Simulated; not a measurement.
**The K atom: r²SCAN0 and r²SCANh against r²SCAN**

Aim: see what exact exchange does to the levels and moments, and what it costs. r²SCAN is run first for comparison.

Program: an electronic-structure code. Level of theory: DFT, plane waves (500 eV) with PBE-made PAW files, scalar-relativistic; functionals as named at each step. These are calculated values, not measurements.

## (1) The system in its box

Periodic box: 14.0 × 14.4 × 14.8 Å.

Coordinates:

```xyz
1
Lattice="14.0000 0.0000 0.0000 0.0000 14.4000 0.0000 0.0000 0.0000 14.8000" Properties=species:S:1:pos:R:3 pbc="T T T"
K     7.0000    7.2000    7.4000
```

## (2) r²SCAN

The run with r²SCAN.

input.yaml reads:

```yaml
crystal:
  lattice:
    - [14.0, 0.0, 0.0]
    - [0.0, 14.4, 0.0]
    - [0.0, 0.0, 14.8]
  atoms:
    - { symbol: K, position: [0.5, 0.5, 0.5], spin: 0.996 }
  symmetry: { detect: false, time_reversal: true }
hamiltonian:
  xc: r2scan
  pseudopotentials:
    kind: paw
    paw:
      K: "pseudopotentials/K.paw"
basis:
  ecutwfc: 500
  fft_grid_basis: typed
kpoints:
  mp_grid: { grid: [1, 1, 1], shift: [0, 0, 0] }
magnetization:
  spin_polarized: true
scf:
  occupations: { method: fermi_dirac, width: 0.01 }
```

The run is started by

```sh
dft run input.yaml --threads 4 --pin off --max-ram 10240MiB --backend cpu --events-out ev --progress --plain --runs-dir out
```

The program printed, shortened:

```text
Warning: RAYON_NUM_THREADS=4 ignored (pool sized by the plan → 4); use --threads N
[...]
Pseudopotentials: kind: paw
Pseudopotential: K, paw, valence charge 9, recommended cutoff 500 eV (meta_gga), <dir>
Functional definition: r2SCAN
[...]
Crystal: 1 atoms, lattice volume = 2983.680 Å³
Basis set: ecut = 500 eV, 75747 PW (Γ), exchange–correlation on 432×432×432 points (64 copies of the dense FFT grid, shifted against one another)
Bands: 9, of which v1, the nominal top of the filled ones, is band 5 counted from 1 (4 counted from 0)
Symmetry: 1 space group operations
k-points: 1
[...]
Starting moments: Σ|m| = 0.996 μB on 1 of 1 site
[...]
SCF iter   1: F=—  HF=-1541.148848 eV  |F-HF|=—  |Δ(HF+E_count)|=         —  Δρ=3.91e-3 (↑3.91e-3 ↓3.49e-3)  dr2=1.39e-2  dr2_τ=3.14e-2  dr2_m=3.74e-1  M=1.000 μB ∫|m|=1.004 μB  β_m=0.30  ethr=1.57e-4  ⟨swp⟩=1.0  Hψ=221  notcnv=0
[...]
spin=Collinear: Resta preconditioning applied to the charge; magnetization (m = ρ↑ − ρ↓) channel mixes plain (no charge-response kernel on spin).
[...]
spin-set hold released at iteration 2 (site moments show no strong build): the magnetisation degrees of freedom join the quasi-Newton model from the next iteration; the mixer history was kept
[...]
SCF iter  18: F=-1541.629548 eV  HF=-1541.629548 eV  |F-HF|=7.87e-10  |Δ(HF+E_count)|=   2.13e-7  Δρ=3.11e-8 (↑3.11e-8 ↓6.83e-9)  dr2=2.30e-10  dr2_τ=5.64e-13  dr2_m=6.50e-12  M=1.000 μB ∫|m|=1.001 μB  ethr=7.19e-12  ⟨swp⟩=1.0  Hψ=90  notcnv=0
[...]
iteration 18: the least curvature of the free energy that was read at this close is 0.613 (0.896 in the run's own bands): not negative
this state was not tested for a lower state beside it, because the mixer in use, unlike msr1, does not test its closes by its own steps (another_mixer; see scf.mixing.algorithm and scf.lower_state_search)
SCF converged after 18 iterations
an eigenvalue changed by more than its tolerance at an iteration that met the thresholds in force, so the SCF went on 2 times, its first undamped step at iteration 17: the last check found none over its tolerance
Magnetization: 1.0000 μB (5.0000 up, 4.0000 down)
Absolute magnetization: 1.0021 μB (∫|ρ↑−ρ↓|, with the PAW one-centre terms)
Spin contamination: 0.0002 ħ² per cell (⟨S²⟩ above its minimum at these occupations)
Per-site moments (μB) at R_I (Å): [(0.9957888821632687, 5.775)]
Free energy (F): -1541.629548 eV
[...]
E sigma→0 (E₀):  -1541.629548 eV
Fermi energy:    -1.928993 eV
[...]
--- Band table (eV) ---
  k-point 0 ↑: bands = ["-36.6049", "-19.3002", "-19.3002", "-19.3001", "-2.4702", "-0.7750", "-0.7713", "-0.7666", "0.0097"]
[...]
```

Run time: 9.2 min. Hardware: 4 threads of Arm Neoverse V1, shared host; peak memory 5.7 GiB.

## (3) r²SCAN0 single point

The run with r²SCAN0.

Edit input.yaml of step 2 so:

```diff
@@ -9,3 +9,3 @@
 hamiltonian:
-  xc: r2scan
+  xc: r2scan0
   pseudopotentials:
@@ -23 +23,6 @@
   occupations: { method: fermi_dirac, width: 0.01 }
+output:
+  write_density: true
+  write_potential: true
+  elf: true
+  volumetric_format: npy
```

The run is started by

```sh
dft run input.yaml --threads 4 --pin off --max-ram 10240MiB --backend cpu --events-out ev --progress --plain --runs-dir out
```

The program printed:

```text
Warning: RAYON_NUM_THREADS=4 ignored (pool sized by the plan → 4); use --threads N
Engine: dft, aarch64-unknown-linux-gnu
[... 2 set-up lines as earlier in the session ...]
Functional definition: r2SCAN0
  parameter a = 0.25
  parameter k0 = 0.174
  parameter k1 = 0.065
  parameter a1 = 4.9479
  exchange = (1 - a)*r2scan_x(k0 = k0, k1 = k1, a1 = a1) + a*exact_x
  correlation = r2scan_c
Crystal: 1 atoms, lattice volume = 2983.680 Å³
Basis set: ecut = 500 eV, 75747 PW (Γ), exchange–correlation on 432×432×432 points (64 copies of the dense FFT grid, shifted against one another)
Bands: 9, of which v1, the nominal top of the filled ones, is band 5 counted from 1 (4 counted from 0)
[... 1 set-up line as earlier in the session ...]
k-points: 1
Non-local potential: K, projectors of the file, l = 0: 3, l = 1: 2, l = 2: 2
PAW form: soft (Blöchl's): semilocal exchange-correlation on the pseudo side does not see the compensation charge
PAW frozen core: K, regenerated for the run's functional, and the local potential with it (the file was generated under x = pbe(κ = 0.804, μ = 0.2195149727645171), c = pbe(β = 0.06672455060314922))
PAW one-centre angular grid: K, 302 points (default); XC on 160 Gauss nodes
Initial density: superposition of atomic densities (neutral atoms: chi_scale 0, normalization atom)
Starting moments: Σ|m| = 0.996 μB on 1 of 1 site
Initial wavefunctions: pseudopotential atomic-orbital guess
Functional: x = r2scan, c = r2scan; τ floored in thin density (d = 2e-4 eV/Å³), warm-up for x = 0.75 r2scan + 0.25 exact, c = r2scan; τ floored in thin density (d = 2e-4 eV/Å³)
iter 1 solved again at ethr=1.32e-4 eV; its pass at ethr=1.00e-1 eV (dr2=1.19e-2 eV) is discarded
SCF iter   1: F=—  HF=-1541.149299 eV  |F-HF|=—  |Δ(HF+E_count)|=         —  Δρ=3.92e-3 (↑3.92e-3 ↓3.49e-3)  dr2=1.44e-2  dr2_τ=3.15e-2  dr2_m=3.74e-1  M=1.000 μB ∫|m|=1.004 μB  β_m=0.30  ethr=1.32e-4  ⟨swp⟩=19.0  Hψ=223  notcnv=1  reapply=2
preconditioner: auto → none  [insulator: Δε(μ)=0.166 eV  Ē_g=1.655 eV  σ=0.010 eV  W_gap=1.00  n_scr=56 (ndim 8)  ℏωp=0.7 eV  f_vac=0.836  D(μ)=0.05/eV (n_scr^D=0)]
SCF iter   2: F=—  HF=-1541.306666 eV  |F-HF|=—  |Δ(HF+E_count)|=   1.57e-1  Δρ=2.74e-3 (↑2.74e-3 ↓2.51e-3)  dr2=5.45e-3  dr2_τ=1.75e-3  dr2_m=1.88e-1  M=1.000 μB ∫|m|=1.002 μB  β_m=0.30  ethr=1.32e-4  ⟨swp⟩=8.0  Hψ=84  notcnv=0  defer=1
iter 3 solved again at ethr=5.72e-6 eV; its pass at ethr=6.06e-5 eV (dr2=5.15e-4 eV) is discarded
SCF iter   3: F=—  HF=-1541.447391 eV  |F-HF|=—  |Δ(HF+E_count)|=   1.41e-1  Δρ=1.93e-3 (↑1.82e-3 ↓1.93e-3)  dr2=5.27e-4  dr2_τ=9.97e-4  dr2_m=9.61e-2  M=1.000 μB ∫|m|=1.002 μB  β_m=1.00  ethr=5.72e-6  ⟨swp⟩=3.0  Hψ=113  notcnv=0  defer=9
SCF iter   4: F=—  HF=-1541.631078 eV  |F-HF|=—  |Δ(HF+E_count)|=   1.84e-1  Δρ=1.22e-4 (↑1.22e-4 ↓9.44e-5)  dr2=3.47e-4  dr2_τ=5.86e-5  dr2_m=2.79e-4  M=1.000 μB ∫|m|=1.002 μB  β_m=1.00  ethr=5.72e-6  ⟨swp⟩=6.0  Hψ=79  notcnv=0  defer=6
SCF iter   5: F=—  HF=-1541.630722 eV  |F-HF|=—  |Δ(HF+E_count)|=   3.56e-4  Δρ=4.91e-5 (↑4.91e-5 ↓4.42e-5)  dr2=4.26e-4  dr2_τ=4.47e-6  dr2_m=2.42e-5  M=1.000 μB ∫|m|=1.002 μB  β_m=1.00  ethr=3.86e-6  ⟨swp⟩=4.5  Hψ=67  notcnv=0  defer=9
SCF iter   6: F=—  HF=-1541.629309 eV  |F-HF|=—  |Δ(HF+E_count)|=   1.41e-3  Δρ=4.73e-5 (↑4.73e-5 ↓3.59e-5)  dr2=1.09e-4  dr2_τ=3.19e-6  dr2_m=3.70e-6  M=1.000 μB ∫|m|=1.002 μB  β_m=1.00  ethr=3.86e-6  ⟨swp⟩=4.0  Hψ=62  notcnv=0  defer=9
SCF iter   7: F=—  HF=-1541.629748 eV  |F-HF|=—  |Δ(HF+E_count)|=   4.39e-4  Δρ=3.92e-5 (↑3.92e-5 ↓3.28e-5)  dr2=5.22e-4  dr2_τ=1.17e-6  dr2_m=1.14e-6  M=1.000 μB ∫|m|=1.001 μB  β_m=1.00  ethr=1.21e-6  ⟨swp⟩=5.0  Hψ=72  notcnv=0  defer=9
SCF iter   8: F=—  HF=-1541.629844 eV  |F-HF|=—  |Δ(HF+E_count)|=   9.55e-5  Δρ=1.71e-5 (↑1.71e-5 ↓1.20e-5)  dr2=1.57e-4  dr2_τ=5.85e-7  dr2_m=5.98e-7  M=1.000 μB ∫|m|=1.001 μB  β_m=1.00  ethr=1.21e-6  ⟨swp⟩=4.0  Hψ=62  notcnv=0  defer=9
SCF iter   9: F=—  HF=-1541.629711 eV  |F-HF|=—  |Δ(HF+E_count)|=   1.32e-4  Δρ=3.72e-6 (↑3.51e-6 ↓3.72e-6)  dr2=7.57e-7  dr2_τ=2.65e-7  dr2_m=3.10e-7  M=1.000 μB ∫|m|=1.001 μB  β_m=1.00  ethr=1.21e-6  ⟨swp⟩=4.5  Hψ=67  notcnv=0  defer=9
SCF iter  10: F=—  HF=-1541.629732 eV  |F-HF|=—  |Δ(HF+E_count)|=   2.10e-5  Δρ=2.33e-6 (↑1.59e-6 ↓2.33e-6)  dr2=1.14e-7  dr2_τ=1.81e-8  dr2_m=8.97e-8  M=1.000 μB ∫|m|=1.001 μB  β_m=0.30  ethr=8.41e-9  ⟨swp⟩=5.5  Hψ=75  notcnv=0  defer=7
Mixer restart at iter 10: flushing history
spin-set hold released at iteration 10 (site moments contracting): the magnetisation degrees of freedom join the quasi-Newton model from the next iteration; the mixer history was flushed
SCF iter  11: F=—  HF=-1541.629707 eV  |F-HF|=—  |Δ(HF+E_count)|=   2.56e-5  Δρ=2.47e-6 (↑2.09e-6 ↓2.47e-6)  dr2=4.39e-8  dr2_τ=9.65e-9  dr2_m=1.36e-7  M=1.000 μB ∫|m|=1.001 μB  β_m=0.65  ethr=1.27e-9  ⟨swp⟩=5.5  Hψ=67  notcnv=0  defer=4
SCF iter  12: F=-1541.629682 eV  HF=-1541.629682 eV  |F-HF|=5.21e-7  |Δ(HF+E_count)|=   2.48e-5  Δρ=1.46e-6 (↑1.45e-6 ↓1.46e-6)  dr2=4.16e-8  dr2_τ=2.70e-9  dr2_m=5.68e-8  M=1.000 μB ∫|m|=1.001 μB  ethr=4.88e-10  ⟨swp⟩=6.0  Hψ=76  notcnv=0  defer=5
SCF 1 converged in 12 iterations: F = -1541.629682 eV  dr2 = 4.16e-8
Initial density: handed on by an earlier stage of this run
Starting moments: Σ|m| = 0.996 μB on 1 of 1 site; this step starts from the density that it was given
Initial wavefunctions: those handed on with the density
Functional: x = 0.75 r2scan + 0.25 exact, c = r2scan; τ floored in thin density (d = 2e-4 eV/Å³)
Exchange kernel: α = 0.2500, full range, Wigner–Seitz truncation, v(0) = 7101.2511 eV·Å³, q-mesh 1×1×1, nearest image of the exchange supercell L = 14.00 Å, pair-density grid 64×72×72, without the augmentation charges, whose exchange is taken in its separable form (sized by the pseudopotential files, 108×108×108 at the most)
Frozen-core exchange: fock
iter 1 solved again at ethr=4.81e-7 eV; its pass at ethr=1.00e-1 eV (dr2=4.33e-5 eV) is discarded
SCF iter   1: F=—  HF=-1541.570903 eV  |F-HF|=—  |Δ(HF+E_count)|=         —  Δρ=4.43e-5 (↑4.20e-5 ↓4.43e-5)  dr2=7.18e-5  dr2_τ=2.82e-5  dr2_m=7.44e-7  M=1.000 μB ∫|m|=1.001 μB  β_m=0.30  ethr=4.81e-7  ⟨swp⟩=15.5  Hψ=168  notcnv=0
preconditioner: auto → none  [insulator: Δε(μ)=1.771 eV  Ē_g=2.651 eV  σ=0.010 eV  W_gap=1.00  n_scr=56 (ndim 8)  ℏωp=0.7 eV  f_vac=0.844  D(μ)=0.00/eV (n_scr^D=0)]
SCF iter   2: F=—  HF=-1541.570984 eV  |F-HF|=—  |Δ(HF+E_count)|=   8.09e-5  Δρ=3.09e-5 (↑2.94e-5 ↓3.09e-5)  dr2=3.68e-5  dr2_τ=1.07e-6  dr2_m=5.03e-7  M=1.000 μB ∫|m|=1.002 μB  β_m=0.52  ethr=4.81e-7  ⟨swp⟩=4.0  Hψ=59  notcnv=0  defer=9
SCF iter   3: F=—  HF=-1541.570987 eV  |F-HF|=—  |Δ(HF+E_count)|=   2.22e-6  Δρ=5.23e-6 (↑5.23e-6 ↓5.19e-6)  dr2=1.19e-6  dr2_τ=5.06e-8  dr2_m=4.52e-8  M=1.000 μB ∫|m|=1.002 μB  β_m=0.55  ethr=4.07e-7  ⟨swp⟩=4.0  Hψ=54  notcnv=0  defer=6
SCF iter   4: F=—  HF=-1541.570988 eV  |F-HF|=—  |Δ(HF+E_count)|=   1.44e-6  Δρ=1.79e-6 (↑1.79e-6 ↓1.24e-6)  dr2=2.37e-7  dr2_τ=3.59e-9  dr2_m=2.12e-8  M=1.000 μB ∫|m|=1.002 μB  β_m=0.72  ethr=1.10e-8  ⟨swp⟩=4.5  Hψ=60  notcnv=0  defer=5
SCF iter   5: F=-1541.570988 eV  HF=-1541.570988 eV  |F-HF|=1.94e-8  |Δ(HF+E_count)|=   2.86e-7  Δρ=5.19e-7 (↑3.39e-7 ↓5.19e-7)  dr2=1.54e-8  dr2_τ=7.05e-10  dr2_m=2.74e-9  M=1.000 μB ∫|m|=1.002 μB  ethr=2.44e-9  ⟨swp⟩=4.5  Hψ=59  notcnv=0  defer=5
SCF 2 converged in 5 iterations: F = -1541.570988 eV  dr2 = 1.54e-8
hybrid outer 1: dexx = +8.243e-5 eV, tail = 6.34e-7 eV
Exchange kernel: α = 0.2500, full range, Wigner–Seitz truncation, v(0) = 7101.2511 eV·Å³, q-mesh 1×1×1, nearest image of the exchange supercell L = 14.00 Å, pair-density grid 64×72×72, without the augmentation charges, whose exchange is taken in its separable form (sized by the pseudopotential files, 108×108×108 at the most)
Frozen-core exchange: fock
SCF iter   1: F=—  HF=-1541.571001 eV  |F-HF|=—  |Δ(HF+E_count)|=         —  Δρ=1.50e-6 (↑1.25e-6 ↓1.50e-6)  dr2=4.49e-8  dr2_τ=7.96e-9  dr2_m=2.77e-9  M=1.000 μB ∫|m|=1.002 μB  β_m=0.30  ethr=3.52e-8  ⟨swp⟩=13.0  Hψ=110  notcnv=1
preconditioner: auto → none  [insulator: Δε(μ)=1.631 eV  Ē_g=2.524 eV  σ=0.010 eV  W_gap=1.00  n_scr=56 (ndim 8)  ℏωp=0.7 eV  f_vac=0.843  D(μ)=0.00/eV (n_scr^D=0)]
iter 2 met the thresholds in force, and the SCF goes on: an eigenvalue changes by 20.69 meV, over its tolerance of 10.00 meV (output.eigenvalues, Limitations)
SCF iter   2: F=-1541.571001 eV  HF=-1541.571001 eV  |F-HF|=3.04e-8  |Δ(HF+E_count)|=   3.35e-8  Δρ=1.09e-6 (↑8.86e-7 ↓1.09e-6)  dr2=2.33e-8  dr2_τ=1.98e-9  dr2_m=1.48e-9  M=1.000 μB ∫|m|=1.002 μB  β_m=0.65  ethr=4.95e-10  ⟨swp⟩=3.5  Hψ=54  notcnv=0  defer=5
Mixer restart at iter 2: flushing history
iter 3 solved again at ethr=2.03e-11 eV; its pass at ethr=2.59e-10 eV (dr2=1.82e-9 eV) is discarded
SCF iter   3: F=-1541.571001 eV  HF=-1541.571001 eV  |F-HF|=3.88e-9  |Δ(HF+E_count)|=   4.30e-8  Δρ=1.37e-7 (↑1.37e-7 ↓9.67e-8)  dr2=1.91e-9  dr2_τ=5.42e-11  dr2_m=2.92e-11  M=1.000 μB ∫|m|=1.002 μB  ethr=2.03e-11  ⟨swp⟩=3.5  Hψ=94  notcnv=0  defer=6
SCF 3 converged in 3 iterations: F = -1541.571001 eV  dr2 = 1.91e-9
hybrid outer 2: dexx = +1.260e-8 eV, tail = 4.95e-9 eV, Δε = 6.24e-4 eV (about 5.44e-5 eV left of the loop's levels)
WARN: The output density's exchange-correlation potential varies sharply where the density is thin. Do not read a vacuum level from v_tot or v_xc, or from such a field of the output density. On a cell that repeats whose density bears no net charge and no dipole along the vacuum's axis use v_es (v_loc + v_h of the components); under efield.dipole_correction with no amplitude use v_es + v_field, which holds any external_charges[].barrier, or the levels of the report's work_function block, which leave it out; under a non-zero efield.amplitude the vacuum is tilted and has no level; on a cell that repeats and bears such a dipole with no correction it is tilted too, and efield.dipole_correction with no amplitude gives each side of its ramp a level where efield: is served; in a cell that repeats whose density bears a net charge (total_charge, or a fill off its count) it is curved and has none; of a slab under crystal.periodic whose density bears no net charge use v_es, which has a level on each side, short of where the two are joined; of another it falls or rises all the way out and has none; of a slab beside external_charges read slab_vacuum_level instead, which it has where they leave it neutral. The grid or the basis barely resolves most such structure, and the values can differ between equally converged runs; as a rule a tighter scf.convergence.dr2_threshold does not remove it. Where the density itself ripples (under the LDA too) a higher basis.ecutwfc lessens it. The files hold the spikes' plane waves up to the density's cutoff. Files: v_tot_of_output_density and the like, and their columns of v_z.tsv (output.write_potential); v_xc_of_output_density and the like, and their columns of v_comp_z.tsv (output.write_potential_components). Measured: with its Gaussian average of σ = 0.25 Å subtracted twice, the exchange-correlation potential is over 0.1 eV at 859626 of the grid points where the equally averaged density (valence and model cores) is under 1e-3 e/Å³, and 12.7 eV at the most among them, at an averaged density of 1.3e-4 e/Å³. The input density's (outcome.potential() and, of a run that writes arrays, v_tot and v_xc) is over 0.1 eV, so measured, at 859431 points of its own thin density, 12.7 eV at the most. See output.write_potential in the manual, Limitations
this state was not tested for a lower state beside it, because the functional holds exact exchange (a hybrid, or Hartree-Fock), whose exchange loop this test does not read (fock_operator); the stability check (scf.self_checks: high) cannot read this state: a pseudopotential is PAW: the check reads norm-conserving sets alone
hybrid SCF converged: 2 outer / 8 inner (+12 warm-up), last move |dexx| = 1.26e-8 eV, tail = 4.95e-9 eV
an eigenvalue changed by more than its tolerance at an iteration that met the thresholds in force, so the SCF went on 1 time: the last check found none over its tolerance
Magnetization: 1.0000 μB (5.0000 up, 4.0000 down)
Absolute magnetization: 1.0022 μB (∫|ρ↑−ρ↓|, with the PAW one-centre terms)
Spin contamination: 0.0002 ħ² per cell (⟨S²⟩ above its minimum at these occupations)
Per-site moments (μB) at R_I (Å): [(0.9955256436439747, 5.775)]
Free energy (F): -1541.571001 eV
Frozen-core exchange: fock
Harris-Foulkes:  -1541.571001 eV  (|F-HF|=3.88e-9)
Internal energy: -1541.571001 eV  (E = F + TS)
E sigma→0 (E₀):  -1541.571001 eV
Fermi energy:    -2.090440 eV
--- Per-component energies (eV) ---
  E_band       = -208.338716
  E_kinetic    = 251.360454
  E_local      = -1284.833824  (includes V_loc(G=0)·N_el)
  E_nonlocal   = 13.090375
  E_hartree    = 513.054178
  E_xc         = -100.847755
  E_vxc        = -138.313446  (∫ρ·V_xc dr)
  E_exx        = -27.069094  (= α·E_x^exact, valence–valence)
  E_paw        = -791.214633  (= ΣΔE_a)
  E_vpaw       = -29.252009  (= ΣTr[D̂ρ^β])
  E_aug_tail   = -0.000002  (compensation charges beyond the density's cutoff)
  E_vtau       = 7.637897  (kinetic-family band-sum trace: ∫τ·v_τ [+ j·A + Jᵃ·Aᵃ] dr)
  E_ewald      = -114.847129
  E_core_change = -0.263569  (= ΣΔE_core)
  E_smearing   = -0.000000  (= −TS)
  E_closure    = 0.000000  (closes the sum)
  Σ components = -1541.571001   (vs F -1541.571001, Δ=0.00e0)
--- Band table (eV) ---
  k-point 0 ↑: bands = ["-39.5213", "-21.1046", "-21.1046", "-21.1045", "-2.9005", "-0.4581", "-0.4512"]
  k-point 0 ↓: bands = ["-39.4439", "-21.0532", "-21.0531", "-21.0531", "-1.2804", "-0.3346", "-0.3253"]
  guard bands above this table: 2 of the run's 9 bands. The solve was not asked for them (output.publish_guard_bands: true or output.eigenvalues: true publishes all)
```

Wall time 3.2 min (4 threads of Arm Neoverse V1, shared host); peak memory 5.6 GiB.

Density in a lattice plane of the grid's cell (edges 14.00 and 14.80 Å, at 0.500 of the third edge), which holds K. It is the smooth density of the valence electrons, not physical close to the nuclei.

Ten even steps from '0' (0.00 e/Å³) to '9' (4.01 e/Å³):
```
0000000000000000000000
0000000000000000000000
0000000000000000000000
0000000000000000000000
0000000000000000000000
0000000000000000000000
0000000000000000000000
0000000000000000000000
0000000000131000000000
0000000000595000000000
0000000000131000000000
0000000000000000000000
0000000000000000000000
0000000000000000000000
0000000000000000000000
0000000000000000000000
0000000000000000000000
0000000000000000000000
0000000000000000000000
0000000000000000000000
```
Columns run along the first of these edges and rows up along the second, over one cell in 22 and 20 even steps from the bottom left corner. Atoms in the plane (fractional): K at (0.50, 0.50).

Spin density (up less down) in a lattice plane of the grid's cell (edges 14.00 and 14.80 Å, at 0.500 of the third edge), which holds K.

Ten even steps from ' ' (0.00 e/Å³) to '@' (0.03 e/Å³):
```
                                            
                                            
                                            
                                            
                                            
                                            
                  ....::....                
                ..::::::::::..              
              ..::::      ::::..            
              ..::::..@@..::::..            
              ..::::      ::::..            
                ..::::::::::..              
                  ....::....                
                                            
                                            
                                            
                                            
                                            
                                            
                                            
```
Columns run along the first of these edges and rows up along the second, over one cell in 22 and 20 even steps from the bottom left corner. Atoms in the plane (fractional): K at (0.50, 0.50).

## (4) r²SCANh single point

The run with r²SCANh.

Edit input.yaml of step 3 so:

```diff
@@ -9,3 +9,3 @@
 hamiltonian:
-  xc: r2scan0
+  xc: r2scanh
   pseudopotentials:
@@ -23,6 +23 @@
   occupations: { method: fermi_dirac, width: 0.01 }
-output:
-  write_density: true
-  write_potential: true
-  elf: true
-  volumetric_format: npy
```

The run is started by

```sh
dft run input.yaml --threads 4 --pin off --max-ram 10240MiB --backend cpu --events-out ev --progress --plain --runs-dir out
```

The program printed, shortened:

```text
Warning: RAYON_NUM_THREADS=4 ignored (pool sized by the plan → 4); use --threads N
[...]
[... 2 set-up lines as earlier in the session ...]
Functional definition: r2SCANh
[...]
Crystal: 1 atoms, lattice volume = 2983.680 Å³
Basis set: ecut = 500 eV, 75747 PW (Γ), exchange–correlation on 432×432×432 points (64 copies of the dense FFT grid, shifted against one another)
Bands: 9, of which v1, the nominal top of the filled ones, is band 5 counted from 1 (4 counted from 0)
[... 1 set-up line as earlier in the session ...]
k-points: 1
[...]
Starting moments: Σ|m| = 0.996 μB on 1 of 1 site
[...]
SCF iter   1: F=—  HF=-1541.149053 eV  |F-HF|=—  |Δ(HF+E_count)|=         —  Δρ=3.92e-3 (↑3.92e-3 ↓3.49e-3)  dr2=1.40e-2  dr2_τ=3.15e-2  dr2_m=3.74e-1  M=1.000 μB ∫|m|=1.004 μB  β_m=0.30  ethr=1.30e-4  ⟨swp⟩=20.0  Hψ=227  notcnv=1  reapply=2
[...]
hybrid SCF converged: 2 outer / 8 inner (+12 warm-up), last move |dexx| = 2.60e-9 eV, tail = 9.06e-10 eV
an eigenvalue changed by more than its tolerance at an iteration that met the thresholds in force, so the SCF went on 2 times, the last inner SCF's first undamped step at iteration 3 of its own: the last check found none over its tolerance
Magnetization: 1.0000 μB (5.0000 up, 4.0000 down)
Absolute magnetization: 1.0021 μB (∫|ρ↑−ρ↓|, with the PAW one-centre terms)
Spin contamination: 0.0002 ħ² per cell (⟨S²⟩ above its minimum at these occupations)
Per-site moments (μB) at R_I (Å): [(0.9956830886420468, 5.775)]
Free energy (F): -1541.605728 eV
Frozen-core exchange: fock
[...]
E sigma→0 (E₀):  -1541.605728 eV
Fermi energy:    -1.992486 eV
[...]
--- Band table (eV) ---
  k-point 0 ↑: bands = ["-37.7709", "-20.0220", "-20.0219", "-20.0219", "-2.6421", "-0.6431"]
[...]
  guard bands above this table: 3 of the run's 9 bands. The solve was not asked for them (output.publish_guard_bands: true or output.eigenvalues: true publishes all)
```

Run time: 2.9 min. Hardware: 4 threads of Arm Neoverse V1, shared host; peak memory 5.6 GiB.

[end of part 1 of 2]
